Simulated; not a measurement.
# Ti2NO: properties of a relaxed candidate, part 2 of 4

Aim: for this structure of Ti2NO, compute bands, density of states and charges, tighten the relaxation, compute its phonons and get its elastic tensor.

DFT PBE, scalar-relativistic, plane waves, PAW. Earlier steps stand in the parts before.

**5. A stricter relaxation, on the response runs' mesh and smearing**

Contents of input.yaml:

```yaml
crystal:
  lattice:
    - [1.5099911214, 0.8717937804, 4.9785449357]
    - [-1.5099911214, 0.8717937804, 4.9785449357]
    - [0.0, -1.7435875608, 4.9785449357]
  atoms:
    - { symbol: Ti, position: [0.2404865452, 0.2404865452, 0.2404865452] }
    - { symbol: Ti, position: [0.7595134548, 0.7595134548, 0.7595134548] }
    - { symbol: "N", position: [0.5, 0.5, 0.5] }
    - { symbol: O, position: [0.0, 0.0, 0.0] }
basis:
  ecutwfc: 420
kpoints:
  mp_grid: { grid: [18, 18, 18] }
hamiltonian:
  xc: pbe
scf:
  occupations: { method: fermi_dirac, width: 0.15 }
output:
  forces: true
  stress: true
  eigenvalues: true
relax:
  adjacent_minimum: "off"
  f_tol: 0.001
  max_steps: 60
  cell: { stress_tol: 0.01 }
```

The run is started by

```console
$ dft run input.yaml --threads 1 --pin off --max-ram 2560MiB --backend cpu --events-out ev --progress --plain --runs-dir out
```

Log:

```text
Warning: RAYON_NUM_THREADS=1 ignored (pool sized by the plan → 1); use --threads N
basis.fft_grid_basis auto: the FFT boxes are laid along the combinations [[1, 0, -1], [0, 1, -1], [0, 0, 1]] of the cell's own vectors, 3.020, 3.020 and 5.275 Å long. The dense box has 24×24×36 points. Along the cell's own vectors, as sized, it would have 36×36×36, 2.25 times as many. Of the 12 symmetry operations that the crystal satisfies within crystal.symmetry.tolerance (time reversal apart; of a slab, those that keep its plane) the dense box along the cell's own vectors carries 12, and the one as laid loses 8 of those. basis.fft_grid_basis: typed keeps the cell's own vectors: state it where this run's energies or levels are differenced outside the engine with another run's, or held beside a run that keeps those vectors.
Engine: dft, x86_64-unknown-linux-gnu
Pseudopotentials: kind: paw
Pseudopotential: Ti, paw, valence charge 12, recommended cutoff 420 eV (normal), Ti.paw
Pseudopotential: N, paw, valence charge 5, recommended cutoff 420 eV (normal), N.paw
Pseudopotential: O, paw, valence charge 6, recommended cutoff 420 eV (normal), O.paw
Functional definition: PBE
  parameter kappa = 0.804
  parameter beta = 0.06672455060314922
  exchange = pbe_x(kappa = kappa, mu = beta*pi^2/3)
  correlation = pbe_c(beta = beta)
Crystal: 4 atoms, lattice volume = 39.323 Å³
Basis set: ecut = 420 eV, 767 PW (Γ), FFT grids on a1−a3, a2−a3, a3, exchange–correlation on 48×48×72 points (8 copies of the dense FFT grid, shifted against one another)
Bands: 22, of which v1, the nominal top of the filled ones, is band 18 counted from 1 (17 counted from 0)
Symmetry: 12 space group operations
Space group: R-3m (ITA 166), of the structure as read, at distance tolerance 3.4e-5 Å
k-points: 580 of 5832
Non-local potential: Ti, projectors of the file, l = 0: 3, l = 1: 2, l = 2: 3, l = 3: 1
Non-local potential: N, projectors of the file, l = 0: 2, l = 1: 2, l = 2: 1
Non-local potential: O, projectors of the file, l = 0: 2, l = 1: 2, l = 2: 1
PAW form: soft (Blöchl's): semilocal exchange-correlation on the pseudo side does not see the compensation charge
PAW one-centre angular grid: Ti, 590 points (default); XC on 64 Gauss nodes
PAW one-centre angular grid: N, 110 points (default); XC on 64 Gauss nodes
PAW one-centre angular grid: O, 110 points (default); XC on 64 Gauss nodes
Initial density: superposition of atomic densities (neutral atoms: chi_scale 0, normalization atom), corrected by the library's trained network
Initial wavefunctions: pseudopotential atomic-orbital guess
Functional: x = pbe(κ = 0.804, μ = 0.2195149727645171), c = pbe(β = 0.06672455060314922)
SCF iter   1: F=—  HF=-5956.816225 eV  |F-HF|=—  |Δ(HF+E_count)|=         —  Δρ=4.48e-3  dr2=1.48e-2  ethr=1.77e-3  ⟨swp⟩=4.7  Hψ=112001  notcnv=0
automatic band count: the SCF goes on with 26 bands, as 22 were too few: the levels above may hold too much charge
preconditioner: auto → Kerker (q_TF=auto, 2.676 Å⁻¹)  [metal: Δε(μ)=0.001 eV  Ē_g=10.119 eV  σ=0.150 eV  W_gap=0.00  n_scr=16 (ndim 8)  ℏωp=25.8 eV  f_vac=0.000  D(μ)=1.74/eV (n_scr^D=16)]
SCF iter   2: F=—  HF=-5956.814577 eV  |F-HF|=—  |Δ(HF+E_count)|=   1.65e-3  Δρ=2.73e-3  dr2=7.75e-3  ethr=4.22e-5  ⟨swp⟩=1.1  Hψ=19756  notcnv=0
SCF iter   3: F=—  HF=-5956.812838 eV  |F-HF|=—  |Δ(HF+E_count)|=   1.74e-3  Δρ=7.32e-4  dr2=8.17e-4  ethr=2.22e-5  ⟨swp⟩=2.0  Hψ=16272  notcnv=0
SCF iter   4: F=—  HF=-5956.812632 eV  |F-HF|=—  |Δ(HF+E_count)|=   2.06e-4  Δρ=2.72e-4  dr2=3.87e-5  ethr=2.33e-6  ⟨swp⟩=2.2  Hψ=18660  notcnv=0
SCF iter   5: F=—  HF=-5956.812589 eV  |F-HF|=—  |Δ(HF+E_count)|=   4.37e-5  Δρ=5.22e-5  dr2=1.12e-6  ethr=1.11e-7  ⟨swp⟩=2.0  Hψ=19403  notcnv=0
SCF iter   6: F=-5956.812589 eV  HF=-5956.812589 eV  |F-HF|=1.54e-8  |Δ(HF+E_count)|=   4.24e-8  Δρ=1.59e-5  dr2=8.08e-8  ethr=2.86e-10  ⟨swp⟩=2.3  Hψ=56172  notcnv=0
the search or the solves at the SCF's close seem to have found levels that the self-consistency loop had missed (the run counts 1). By its estimate they hold under 1e-12 electrons; where the run keeps them, the occupations were computed again with them
SCF 1 converged in 6 iterations: F = -5956.812589 eV  dr2 = 8.08e-8
relax step   1: F+E_penalty+E_count = -5956.81258880 eV  Δ(F+E_penalty+E_count) = +0.000e0 eV  max|allowed force component| = 4.521e-3 eV/Å  Δτ_max = 0.0000 Å  P = +0.366 GPa  Ω = 39.323 Å³  (6 SCF iters, dr2 threshold 1.00e-7 eV, accepted)
Crystal: 4 atoms, lattice volume = 39.369 Å³
Basis set: ecut = 420 eV, 779 PW (Γ), FFT grids on a1−a3, a2−a3, a3, exchange–correlation on 48×48×72 points (8 copies of the dense FFT grid, shifted against one another)
Bands: 26, of which v1, the nominal top of the filled ones, is band 18 counted from 1 (17 counted from 0)
Initial density: handed on by an earlier stage of this run
Initial wavefunctions: those handed on with the density
iter 1 solved again at ethr=5.12e-8 eV; its pass at ethr=3.10e-3 eV (dr2=1.79e-5 eV) is discarded
SCF iter   1: F=—  HF=-5956.812605 eV  |F-HF|=—  |Δ(HF+E_count)|=         —  Δρ=2.67e-4  dr2=2.00e-5  ethr=5.12e-8  ⟨swp⟩=2.3  Hψ=67577  notcnv=0
preconditioner: auto → Kerker (q_TF=auto, 2.675 Å⁻¹)  [metal: Δε(μ)=0.000 eV  Ē_g=10.159 eV  σ=0.150 eV  W_gap=0.00  n_scr=16 (ndim 8)  ℏωp=25.8 eV  f_vac=0.000  D(μ)=1.74/eV (n_scr^D=16)]
SCF iter   2: F=—  HF=-5956.812566 eV  |F-HF|=—  |Δ(HF+E_count)|=   3.86e-5  Δρ=1.51e-4  dr2=6.88e-6  ethr=5.12e-8  ⟨swp⟩=1.0  Hψ=15080  notcnv=0
iter 3 did not close the SCF: its close was put off for the readings that it lacked (scf_convergence_deferred on its scf_iter line)
SCF iter   3: F=-5956.812564 eV  HF=-5956.812564 eV  |F-HF|=1.15e-7  |Δ(HF+E_count)|=   1.54e-6  Δρ=2.31e-5  dr2=2.71e-7  ethr=1.97e-8  ⟨swp⟩=2.0  Hψ=19909  notcnv=0
iter 4 did not close the SCF: its close was put off for the readings that it lacked (scf_convergence_deferred on its scf_iter line)
SCF iter   4: F=-5956.812564 eV  HF=-5956.812564 eV  |F-HF|=4.39e-9  |Δ(HF+E_count)|=   5.72e-8  Δρ=6.49e-6  dr2=1.37e-8  ethr=7.75e-10  ⟨swp⟩=2.0  Hψ=20070  notcnv=0
iter 5 did not close the SCF: its close was put off for the readings that it lacked (scf_convergence_deferred on its scf_iter line)
SCF iter   5: F=-5956.812564 eV  HF=-5956.812564 eV  |F-HF|=1.10e-9  |Δ(HF+E_count)|=  4.91e-11  Δρ=1.64e-6  dr2=1.56e-9  ethr=3.91e-11  ⟨swp⟩=2.0  Hψ=20807  notcnv=0
SCF iter   6: F=-5956.812564 eV  HF=-5956.812564 eV  |F-HF|=1.29e-10  |Δ(HF+E_count)|=  1.14e-10  Δρ=4.46e-7  dr2=1.82e-10  ethr=4.47e-12  ⟨swp⟩=1.0  Hψ=39205  notcnv=0
SCF 2 converged in 6 iterations: F = -5956.812564 eV  dr2 = 1.82e-10
relax step   2: F+E_penalty+E_count = -5956.81256429 eV  Δ(F+E_penalty+E_count) = +2.451e-5 eV  max|allowed force component| = 1.390e-4 eV/Å  Δτ_max = 0.0004 Å  P = +0.090 GPa  Ω = 39.369 Å³  energy of the carried Pulay correction = -1.647e-4 eV  (6 SCF iters, dr2 threshold 4.00e-7 eV, accepted)
Crystal: 4 atoms, lattice volume = 39.384 Å³
iter 1 solved again at ethr=7.22e-9 eV; its pass at ethr=3.10e-3 eV (dr2=2.53e-6 eV) is discarded
SCF iter   1: F=—  HF=-5956.812552 eV  |F-HF|=—  |Δ(HF+E_count)|=         —  Δρ=6.79e-5  dr2=2.56e-6  ethr=7.22e-9  ⟨swp⟩=2.0  Hψ=66239  notcnv=0
preconditioner: auto → Kerker (q_TF=auto, 2.675 Å⁻¹)  [metal: Δε(μ)=0.001 eV  Ē_g=10.156 eV  σ=0.150 eV  W_gap=0.00  n_scr=16 (ndim 8)  ℏωp=25.8 eV  f_vac=0.000  D(μ)=1.74/eV (n_scr^D=16)]
SCF iter   2: F=—  HF=-5956.812515 eV  |F-HF|=—  |Δ(HF+E_count)|=   3.66e-5  Δρ=3.40e-5  dr2=8.80e-7  ethr=7.22e-9  ⟨swp⟩=1.1  Hψ=15135  notcnv=0
SCF iter   3: F=—  HF=-5956.812515 eV  |F-HF|=—  |Δ(HF+E_count)|=   1.68e-7  Δρ=8.07e-6  dr2=9.91e-8  ethr=2.51e-9  ⟨swp⟩=2.0  Hψ=16675  notcnv=0
iter 4 did not close the SCF: its close was put off for the readings that it lacked (scf_convergence_deferred on its scf_iter line)
SCF iter   4: F=-5956.812515 eV  HF=-5956.812515 eV  |F-HF|=4.47e-9  |Δ(HF+E_count)|=   2.77e-8  Δρ=2.72e-6  dr2=5.91e-9  ethr=2.83e-10  ⟨swp⟩=2.1  Hψ=17506  notcnv=0
iter 5 did not close the SCF: its close was put off for the readings that it lacked (scf_convergence_deferred on its scf_iter line)
SCF iter   5: F=-5956.812515 eV  HF=-5956.812515 eV  |F-HF|=3.44e-10  |Δ(HF+E_count)|=   1.75e-9  Δρ=1.04e-6  dr2=5.23e-10  ethr=1.69e-11  ⟨swp⟩=2.5  Hψ=21745  notcnv=0
SCF iter   6: F=-5956.812515 eV  HF=-5956.812515 eV  |F-HF|=1.46e-11  |Δ(HF+E_count)|=  1.71e-10  Δρ=3.07e-7  dr2=4.35e-11  ethr=1.49e-12  ⟨swp⟩=1.0  Hψ=40542  notcnv=0
SCF 3 converged in 6 iterations: F = -5956.812515 eV  dr2 = 4.35e-11
relax step   3: F+E_penalty+E_count = -5956.81251515 eV  Δ(F+E_penalty+E_count) = +4.913e-5 eV  max|allowed force component| = 1.060e-3 eV/Å  Δτ_max = 0.0002 Å  P = +0.001 GPa  Ω = 39.384 Å³  energy of the carried Pulay correction = -2.199e-4 eV  (6 SCF iters, dr2 threshold 4.64e-8 eV, accepted)
[... 9 lines left out ...]
relax step   4: F+E_penalty+E_count = -5956.81251633 eV  Δ(F+E_penalty+E_count) = -1.172e-6 eV  max|allowed force component| = 1.723e-4 eV/Å  Δτ_max = 0.0000 Å  P = +0.001 GPa  Ω = 39.384 Å³  energy of the carried Pulay correction = -2.187e-4 eV  (6 SCF iters, dr2 threshold 7.02e-11 eV, accepted)
[... 16 lines left out ...]
relax step   5: F+E_penalty+E_count = -5956.81274315 eV  Δ(F+E_penalty+E_count) = -2.268e-4 eV  max|allowed force component| = 1.583e-4 eV/Å  Δτ_max = 0.0000 Å  P = +0.010 GPa  Ω = 39.384 Å³  stress off target by 1.29e-2 GPa  SCF on the basis re-selected at this cell (its energy is not comparable with the rows above)  (9 SCF iters)
[... 12 lines left out ...]
relax step   6: F+E_penalty+E_count = -5956.81273774 eV  Δ(F+E_penalty+E_count) = +5.414e-6 eV  max|allowed force component| = 1.607e-6 eV/Å  Δτ_max = 0.0000 Å  P = +0.000 GPa  Ω = 39.386 Å³  energy of the carried Pulay correction = -5.492e-6 eV  (6 SCF iters, dr2 threshold 4.15e-10 eV, accepted)
iter 1 solved again at ethr=6.67e-9 eV; its pass at ethr=3.10e-3 eV (dr2=2.33e-6 eV) is discarded
SCF iter   1: F=—  HF=-5956.812776 eV  |F-HF|=—  |Δ(HF+E_count)|=         —  Δρ=7.71e-7  dr2=6.01e-11  ethr=6.67e-9  ⟨swp⟩=2.7  Hψ=94781  notcnv=0
SCF iter   2: F=—  HF=-5956.812739 eV  |F-HF|=—  |Δ(HF+E_count)|=   3.62e-5  Δρ=3.45e-7  dr2=1.29e-11  ethr=1.00e-12  ⟨swp⟩=2.8  Hψ=27851  notcnv=0
SCF iter   3: F=—  HF=-5956.812739 eV  |F-HF|=—  |Δ(HF+E_count)|=  4.55e-12  Δρ=2.36e-7  dr2=5.70e-12  ethr=1.00e-12  ⟨swp⟩=1.0  Hψ=15080  notcnv=0
iter 4 did not close the SCF: its close was put off for the readings that it lacked (scf_convergence_deferred on its scf_iter line)
SCF iter   4: F=-5956.812739 eV  HF=-5956.812739 eV  |F-HF|=9.09e-13  |Δ(HF+E_count)|=  7.28e-12  Δρ=5.55e-8  dr2=2.84e-13  ethr=1.00e-12  ⟨swp⟩=1.0  Hψ=15080  notcnv=0
iter 5 did not close the SCF: its close was put off for the readings that it lacked (scf_convergence_deferred on its scf_iter line)
SCF iter   5: F=-5956.812739 eV  HF=-5956.812739 eV  |F-HF|=1.82e-12  |Δ(HF+E_count)|=  9.09e-13  Δρ=1.21e-8  dr2=2.05e-14  ethr=1.00e-12  ⟨swp⟩=1.0  Hψ=15080  notcnv=0
iter 6 did not close the SCF: its close was put off for the readings that it lacked (scf_convergence_deferred on its scf_iter line)
SCF iter   6: F=-5956.812739 eV  HF=-5956.812739 eV  |F-HF|=0.00e0  |Δ(HF+E_count)|=    0.00e0  Δρ=7.52e-9  dr2=6.16e-15  ethr=1.00e-12  ⟨swp⟩=1.0  Hψ=15080  notcnv=0
iter 7 did not close the SCF: its close was put off for the readings that it lacked (scf_convergence_deferred on its scf_iter line)
SCF iter   7: F=-5956.812739 eV  HF=-5956.812739 eV  |F-HF|=1.82e-12  |Δ(HF+E_count)|=    0.00e0  Δρ=2.78e-9  dr2=8.71e-16  ethr=1.00e-12  ⟨swp⟩=1.0  Hψ=15080  notcnv=0
SCF iter   8: F=-5956.812739 eV  HF=-5956.812739 eV  |F-HF|=1.82e-12  |Δ(HF+E_count)|=  9.09e-13  Δρ=5.61e-10  dr2=3.15e-17  ethr=1.00e-12  ⟨swp⟩=1.1  Hψ=32675  notcnv=0
SCF 7 converged in 8 iterations: F = -5956.812739 eV  dr2 = 3.15e-17
relax step   7: F+E_penalty+E_count = -5956.81273928 eV  Δ(F+E_penalty+E_count) = -1.541e-6 eV  max|allowed force component| = 8.566e-7 eV/Å  Δτ_max = 0.0000 Å  P = +0.000 GPa  Ω = 39.386 Å³  stress off target by 3.74e-4 GPa  SCF on the basis re-selected at this cell (its energy is not comparable with the rows above)  (8 SCF iters)
basis re-selected at this cell: Δ(F+E_penalty+E_count) = -1.541e-6 eV, ΔP = +0.000 GPa vs the last step (what re-selecting the basis moved, of the pressure what is left beyond the Pulay correction that the steps carried, after the strain that the cell walked since its last selection, with what the two solves' SCF thresholds leave and, on support functions, any second-order correction that the steps lacked; it is no measure of the basis error at this ecutwfc). This SCF's stress stands 3.74e-4 GPa from its target on what of the cell is left free (relax.cell.stress_tol is 1.00e-2 GPa) and its largest allowed force component is 8.57e-7 eV/Å (relax.f_tol is 1.00e-3 eV/Å): within both
SCF converged after 8 iterations
Free energy (F): -5956.812739 eV
Harris-Foulkes:  -5956.812739 eV  (|F-HF|=1.82e-12)
Internal energy: -5956.682806 eV  (E = F + TS)
E sigma→0 (E₀):  -5956.747773 eV
Entropy (-TS):   -0.129933 eV (-32.483 meV/atom)
Fermi energy:    16.862727 eV
--- Per-component energies (eV) ---
  E_band       = -200.857424
  E_kinetic    = 858.744404
  E_local      = -1761.205753  (includes V_loc(G=0)·N_el)
  E_nonlocal   = 108.691288
  E_hartree    = 704.707670
  E_xc         = -332.629736
  E_vxc        = -419.789203  (∫ρ·V_xc dr)
  E_paw        = -2380.763209  (= ΣΔE_a)
  E_vpaw       = -396.716306  (= ΣTr[D̂ρ^β])
  E_aug_tail   = 0.002806  (compensation charges beyond the density's cutoff)
  E_ewald      = -3154.230277
  E_smearing   = -0.129933  (= −TS)
  E_closure    = 0.000000  (closes the sum)
  Σ components = -5956.812739   (vs F -5956.812739, Δ=0.00e0)
--- Forces (eV/Å), atoms counted from 1 ---
  atom   1  Ti     0.00000000     0.00000000     0.00000086
  atom   2  Ti     0.00000000    -0.00000000    -0.00000086
  atom   3  N     -0.00000000     0.00000000     0.00000000
  atom   4  O      0.00000000    -0.00000000     0.00000000
  max |Σ_I F_I| component: 9.25e-18 eV/Å
--- Stress (GPa, compression-positive) ---
        0.000374       0.000000      -0.000000
        0.000000       0.000374       0.000000
       -0.000000       0.000000       0.000124
  P = ⅓ Tr σ = 0.0003 GPa (0.003 kbar)
--- Band table (eV; the first three rows and the last of 580) ---
  k-point 0: bands = ["-40.9979", "-40.8776", "-17.6987", "-17.0625", "-17.0625", "-17.0147", "-16.9875", "-16.9875", "-3.9786", "0.6518", "8.1576", "10.4934", "10.4934", "12.8038", "12.9050", "12.9050", "16.0720", "16.0720", "16.3477", "17.4432", "17.4432", "18.5145", "18.5145", "18.8304", "19.3934", "21.9229"]
  k-point 1: bands = ["-40.9952", "-40.8767", "-17.6913", "-17.0814", "-17.0667", "-17.0121", "-17.0016", "-16.9893", "-3.9569", "0.6562", "8.2218", "10.4989", "10.5126", "12.6301", "12.7564", "12.8335", "16.0456", "16.1705", "16.4123", "17.4787", "17.5694", "18.4010", "18.5191", "18.8674", "19.6136", "21.7155"]
  k-point 2: bands = ["-40.9875", "-40.8741", "-17.6699", "-17.1280", "-17.0786", "-17.0440", "-17.0103", "-16.9946", "-3.8962", "0.6725", "8.4026", "10.5078", "10.5666", "12.0365", "12.5579", "12.6474", "15.9294", "16.4341", "16.6095", "17.5777", "17.8051", "18.1878", "18.5430", "18.9815", "20.1902", "21.3855"]
  k-point 579: bands = ["-40.9813", "-40.8946", "-17.5339", "-17.1959", "-17.0542", "-17.0542", "-16.9959", "-16.9959", "-3.8400", "0.3798", "10.1273", "10.2320", "11.3908", "11.3908", "11.4874", "11.4874", "16.5785", "16.5785", "16.8771", "17.3244", "17.8455", "17.8455", "18.7990", "18.7990", "20.9084", "20.9084"]
--- Relaxed structure (5 steps of the walk, 5 accepted, 2 SCFs on fresh bases) ---
  F+E_penalty+E_count = -5956.81273928 eV   max|allowed force component| = 8.566e-7 eV/Å   (the final SCF, on the basis selected at the relaxed cell)
  cell:  # Å, volume = 39.3857 Å³
    - [1.5118200077553252, 0.8728496884437988, 4.97447960016934]
    - [-1.5118200077553252, 0.8728496884437988, 4.97447960016934]
    - [6.488100418694399e-34, -1.7456993768875984, 4.97447960016934]
  atoms:
    - { symbol: Ti, position: [0.24044881815266103, 0.24044881815266103, 0.240448818152661] }
    - { symbol: Ti, position: [0.7595511818473393, 0.7595511818473393, 0.7595511818473393] }
    - { symbol: N, position: [0.5, 0.5, 0.5000000000000001] }
    - { symbol: O, position: [2.0274617219447655e-21, 2.027461721944771e-21, 2.027461721944777e-21] }
```

It took 3.8 min on 1 thread of Intel Xeon Platinum 8375C at 2.90GHz (Ice Lake), shared host; peak memory 0.8 GiB.

Relaxation path:

```
step  E - E(step 1) (eV/cell)  largest force component (eV/Å)  pressure (GPa)  volume (Å³)
   1                   0.0000                          0.0045            0.37        39.32
   2                   0.0000                          0.0001            0.09        39.37
   3                   0.0001                          0.0011            0.00        39.38
   4                   0.0001                          0.0002            0.00        39.38
   5                  -0.0002                          0.0002            0.01        39.38
   6                  -0.0001                          0.0000            0.00        39.39
   7                  -0.0001                          0.0000            0.00        39.39
```

Step 1 is the start. Steps 5, 7 each repeat the geometry before them on a plane-wave basis chosen anew, so the energy can jump there without any move.

Lengths and angles in the start's conventional setting:

|  | before | after | change |
| --- | --- | --- | --- |
| a (Å) | 3.020 | 3.024 | +0.1 % |
| b (Å) | 3.020 | 3.024 | +0.1 % |
| c (Å) | 14.936 | 14.923 | -0.1 % |
| volume (Å³/atom) | 9.83 | 9.85 | +0.2 % |
| shortest distance (Å) | 2.063 | 2.064 | 0.0 % |
| space group (0.01 Å) | R-3m | R-3m | same |

The run keeps the 12 symmetry operations of the start, so it could not have lowered the symmetry.

(Part 2 of 4 ends here.)
